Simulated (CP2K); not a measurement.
**CH5BFP (SMILES FCBP) at GFN1-xTB**

Aim: the energy difference between two shapes of CH5BFP at GFN1-xTB, from 2 runs. 

The results are computed with CP2K 2026.2.

1 further run of the same task is left out (set aside as unsound or not needed).

### 1 The structure to begin with

CH5BFP: 9 atoms, total charge 0, spin state singlet. As SMILES, `FCBP`. The coordinates come from a GFN2-xTB relaxation. This is one conformer, not always the lowest.

Bond lengths: F1–C2 1.389 Å, C2–B3 1.579 Å, B3–P4 1.848 Å, C2–H5 1.098 Å, C2–H6 1.097 Å, B3–H7 1.170 Å, P4–H8 1.376 Å, P4–H9 1.380 Å. Some angles: F1–C2–B3 113.5°, C2–B3–P4 120.0°, F1–C2–H5 105.8°, F1–C2–H6 105.9°, B3–C2–H5 111.6°, B3–C2–H6 112.6°, C2–B3–H7 117.9°, P4–B3–H7 121.5°, B3–P4–H8 102.3°, B3–P4–H9 102.0°.

### 2 Energy and gradient at GFN1-xTB

Input file molecule.pdb:

```
HETATM    1 F    MOL A   1      -1.153   0.865  -1.152  1.00  0.00           F
HETATM    2 C    MOL A   1       0.160   1.008  -0.721  1.00  0.00           C
HETATM    3 B    MOL A   1       0.630  -0.137   0.260  1.00  0.00           B
HETATM    4 P    MOL A   1      -0.401  -1.657   0.467  1.00  0.00           P
HETATM    5 H    MOL A   1       0.772   1.037  -1.632  1.00  0.00           H
HETATM    6 H    MOL A   1       0.220   2.004  -0.265  1.00  0.00           H
HETATM    7 H    MOL A   1       1.707  -0.062   0.712  1.00  0.00           H
HETATM    8 H    MOL A   1      -1.676  -1.142   0.515  1.00  0.00           H
HETATM    9 H    MOL A   1      -0.259  -1.918   1.815  1.00  0.00           H
END
```

Input file mol.inp:

```
&GLOBAL
  PROJECT_NAME mol
  RUN_TYPE ENERGY_FORCE
  PRINT_LEVEL MEDIUM
&END GLOBAL

&FORCE_EVAL
  METHOD Quickstep
  &DFT
    CHARGE 0
    MULTIPLICITY 1
    &QS
      METHOD XTB
      EPS_DEFAULT 1.0E-10
      &XTB
        GFN_TYPE 1
        CHECK_ATOMIC_CHARGES F
      &END XTB
    &END QS
    &POISSON
      PERIODIC NONE
      POISSON_SOLVER ANALYTIC
    &END POISSON
    &SCF
      SCF_GUESS ATOMIC
      EPS_SCF 1.0E-06
      MAX_SCF 80
      ADDED_MOS 4
      &DIAGONALIZATION
        ALGORITHM STANDARD
      &END DIAGONALIZATION
      &MIXING
        METHOD BROYDEN_MIXING
        ALPHA 0.3
        NBUFFER 8
      &END MIXING
    &END SCF
    &PRINT
      &MOMENTS
        PERIODIC F
        REFERENCE COM
        MAX_MOMENT 1
      &END MOMENTS
      &MO ON
        ENERGIES T
        OCCUPATION_NUMBERS T
        NDIGITS 6
        &EACH
          QS_SCF 0
        &END EACH
        ADD_LAST NUMERIC
      &END MO
      &HIRSHFELD OFF
      &END HIRSHFELD
    &END PRINT
  &END DFT
  &SUBSYS
    &CELL
      ABC [angstrom] 15.4 15.9 15.4
      PERIODIC NONE
    &END CELL
    &TOPOLOGY
      COORD_FILE_NAME molecule.pdb
      COORD_FILE_FORMAT PDB
      CONN_FILE_FORMAT OFF
      &CENTER_COORDINATES
      &END CENTER_COORDINATES
    &END TOPOLOGY
  &END SUBSYS
  &PRINT
    &FORCES ON
    &END FORCES
  &END PRINT
&END FORCE_EVAL
```

The run is started by

```console
$ OMP_NUM_THREADS=1 cp2k.psmp -i mol.inp > mol.out 2>&1
```

The program printed:

```text
CP2K| version string:                                       CP2K version 2026.2
[...]
 GLOBAL| Method name                                                        CP2K
[...]
 GLOBAL| Run type                                                   ENERGY_FORCE
[...]
                             - Atoms:                                          9
[...]
                             - Spherical basis functions:                     31
[...]
 Number of electrons:                                                         24
[...]
     1 NoMix/Diag. 0.30E+00    0.0     0.41760921       -13.9237696050 -1.39E+01
[...]
    37 Broy./Diag. 0.30E+00    0.0     0.00000066       -13.9591881375  4.25E-07
  *** SCF run converged in    37 steps ***
[...]
 TB_DIPOLE| Moment [Debye]          1.41838553      -0.26188290       1.11899738
 TB_DIPOLE| Derivative [a.u.]       0.00000000       0.00000000       0.00000000
[...]
 ENERGY| Total FORCE_EVAL ( QS ) energy [hartree]            -13.959188278488975
 FORCES| Atomic forces [hartree/bohr]
 FORCES|   Atom     x               y               z               |f|
 FORCES|      1  3.84907101E-03 -3.80065169E-03  3.89133301E-03   6.66354062E-03
 FORCES|      2  1.30938002E-03  3.35763605E-04 -2.44496737E-03   2.79375709E-03
 FORCES|      3 -1.05977675E-02  1.21865139E-02 -7.62505792E-04   1.61680305E-02
 FORCES|      4 -4.09863084E-03 -1.39093312E-02 -4.58308326E-03   1.52076599E-02
 FORCES|      5  4.36855042E-04 -2.53610126E-05 -5.74554853E-04   7.22217964E-04
 FORCES|      6  3.85381135E-04 -3.63982378E-04  1.16200034E-03   1.27720264E-03
 FORCES|      7  9.86656807E-03  1.26006632E-03  7.78531026E-04   9.97712600E-03
 FORCES|      8 -1.10937084E-03  2.66161227E-03  1.02246695E-03   3.05946436E-03
 FORCES|      9 -4.14860784E-05  1.65537019E-03  1.51077995E-03   2.24152350E-03
 FORCES| Sum     3.12365422E-16 -1.78025997E-16  2.74736831E-16
 FORCES| Total atomic force                                       4.52488385E-16
[...]
```

It took 0.95 s on 1 thread of Intel Xeon 6975P-C (Granite Rapids), shared host; peak memory 0.19 GiB.

### 3 The distorted shape

Input file molecule.pdb:

```
HETATM    1 F    MOL A   1      -1.152   0.876  -1.141  1.00  0.00           F
HETATM    2 C    MOL A   1       0.132   0.996  -0.712  1.00  0.00           C
HETATM    3 B    MOL A   1       0.594  -0.181   0.266  1.00  0.00           B
HETATM    4 P    MOL A   1      -0.402  -1.664   0.487  1.00  0.00           P
HETATM    5 H    MOL A   1       0.752   1.005  -1.612  1.00  0.00           H
HETATM    6 H    MOL A   1       0.193   1.989  -0.285  1.00  0.00           H
HETATM    7 H    MOL A   1       1.697  -0.079   0.720  1.00  0.00           H
HETATM    8 H    MOL A   1      -1.675  -1.134   0.498  1.00  0.00           H
HETATM    9 H    MOL A   1      -0.281  -1.906   1.807  1.00  0.00           H
END
```

Input file calc.inp:

```
&GLOBAL
 PROJECT calc
 RUN_TYPE ENERGY_FORCE
 PRINT_LEVEL MEDIUM
&END GLOBAL
&FORCE_EVAL
 METHOD QUICKSTEP
 &DFT
  CHARGE 0
  MULTIPLICITY 1
  &QS
   METHOD XTB
   EPS_DEFAULT 1.0E-10
   &XTB
    GFN_TYPE 1
    CHECK_ATOMIC_CHARGES F
   &END XTB
  &END QS
  &POISSON
   PERIODIC NONE
   POISSON_SOLVER ANALYTIC
  &END POISSON
  &SCF
   SCF_GUESS ATOMIC
   EPS_SCF 1.0E-06
   MAX_SCF 80
   ADDED_MOS 4
   &DIAGONALIZATION
    ALGORITHM STANDARD
   &END DIAGONALIZATION
   &MIXING
    METHOD BROYDEN_MIXING
    ALPHA 0.3
    NBUFFER 8
   &END MIXING
  &END SCF
  &PRINT
   &MOMENTS
    PERIODIC F
    REFERENCE COM
    MAX_MOMENT 1
   &END MOMENTS
   &MO ON
    ENERGIES T
    OCCUPATION_NUMBERS T
    NDIGITS 6
    &EACH
     QS_SCF 0
    &END EACH
    ADD_LAST NUMERIC
   &END MO
   &HIRSHFELD OFF
   &END HIRSHFELD
  &END PRINT
 &END DFT
 &SUBSYS
  &CELL
   ABC [angstrom] 15.4 15.9 15.4
   PERIODIC NONE
  &END CELL
  &TOPOLOGY
   COORD_FILE_NAME molecule.pdb
   COORD_FILE_FORMAT PDB
   CONN_FILE_FORMAT OFF
   &CENTER_COORDINATES
   &END CENTER_COORDINATES
  &END TOPOLOGY
 &END SUBSYS
 &PRINT
  &FORCES ON
  &END FORCES
 &END PRINT
&END FORCE_EVAL
```

The run is started by

```console
$ OMP_NUM_THREADS=1 cp2k.psmp -i calc.inp -o calc.out
```

The program printed:

```text
CP2K| version string:                                       CP2K version 2026.2
[...]
 GLOBAL| Method name                                                        CP2K
[...]
 GLOBAL| Run type                                                   ENERGY_FORCE
[...]
                             - Atoms:                                          9
[...]
                             - Spherical basis functions:                     31
[...]
 Number of electrons:                                                         24
[...]
     1 NoMix/Diag. 0.30E+00    0.0     0.37098792       -13.9244128276 -1.39E+01
[...]
    30 Broy./Diag. 0.30E+00    0.0     0.00000074       -13.9558109583  2.07E-06
  *** SCF run converged in    30 steps ***
[...]
 TB_DIPOLE| Moment [Debye]          1.25690760      -0.39951854       1.16829456
 TB_DIPOLE| Derivative [a.u.]       0.00000000       0.00000000       0.00000000
[...]
 ENERGY| Total FORCE_EVAL ( QS ) energy [hartree]            -13.955811268893282
 FORCES| Atomic forces [hartree/bohr]
 FORCES|   Atom     x               y               z               |f|
 FORCES|      1 -1.63070229E-02 -7.65657586E-03 -2.89375757E-03   1.82459854E-02
 FORCES|      2  1.49730064E-02 -9.51225993E-03  2.72604053E-03   1.79472924E-02
 FORCES|      3  1.10738784E-02  3.72045760E-02 -5.80242201E-04   3.88220033E-02
 FORCES|      4 -1.89413293E-02 -2.55863314E-02 -1.55589404E-02   3.54332462E-02
 FORCES|      5  3.68371068E-03 -1.80418420E-04 -4.06285075E-03   5.48716971E-03
 FORCES|      6  4.25297316E-03  7.10321449E-03  7.88586836E-03   1.14337376E-02
 FORCES|      7  2.72167401E-04 -4.78395969E-04 -3.22092504E-03   3.26761319E-03
 FORCES|      8 -1.85899534E-04  2.71160972E-04  1.03425418E-03   1.08525049E-03
 FORCES|      9  1.17851562E-03 -1.16496987E-03  1.46705529E-02   1.47638469E-02
 FORCES| Sum    -5.03069808E-17  2.52619106E-16  2.61943245E-16
 FORCES| Total atomic force                                       3.67371023E-16
[...]
```

Wall time 1.1 s (1 thread of Intel Xeon 6975P-C (Granite Rapids), shared host); peak memory 0.19 GiB.

### 4 Summary of results

Level: GFN1-xTB.

| quantity | value |
| --- | --- |
| first shape: total energy | -13.95919 Eh |
| first shape: dipole moment (from atomic charges alone) | 1.83 D |
| first shape: HOMO energy | -11.13 eV |
| first shape: LUMO energy | -7.76 eV |
| first shape: HOMO–LUMO gap | 3.38 eV |
| first shape: dispersion energy | -6.57 kJ/mol |
| first shape: largest force on an atom | 0.831 eV/Å |
| distorted shape: total energy | -13.95581 Eh |
| distorted shape: dipole moment (from atomic charges alone) | 1.76 D |
| distorted shape: HOMO energy | -11.18 eV |
| distorted shape: LUMO energy | -7.70 eV |
| distorted shape: HOMO–LUMO gap | 3.48 eV |
| distorted shape: dispersion energy | -6.59 kJ/mol |
| distorted shape: largest force on an atom | 1.996 eV/Å |
| energy change with the atoms displaced | 0.092 eV |

With the atoms displaced the energy rises by 0.09 eV (2.1 kcal/mol). The first shape isn't relaxed at this level, so the change isn't measured from a minimum. The largest force (first shape) is 0.83 eV/Å: the shape isn't a stationary point for this species at this level. The dipole (first shape) comes from point charges on the atoms alone, without atomic dipoles, so it is partial. The dipole (distorted shape) comes from point charges on the atoms alone, without atomic dipoles, so it is partial.
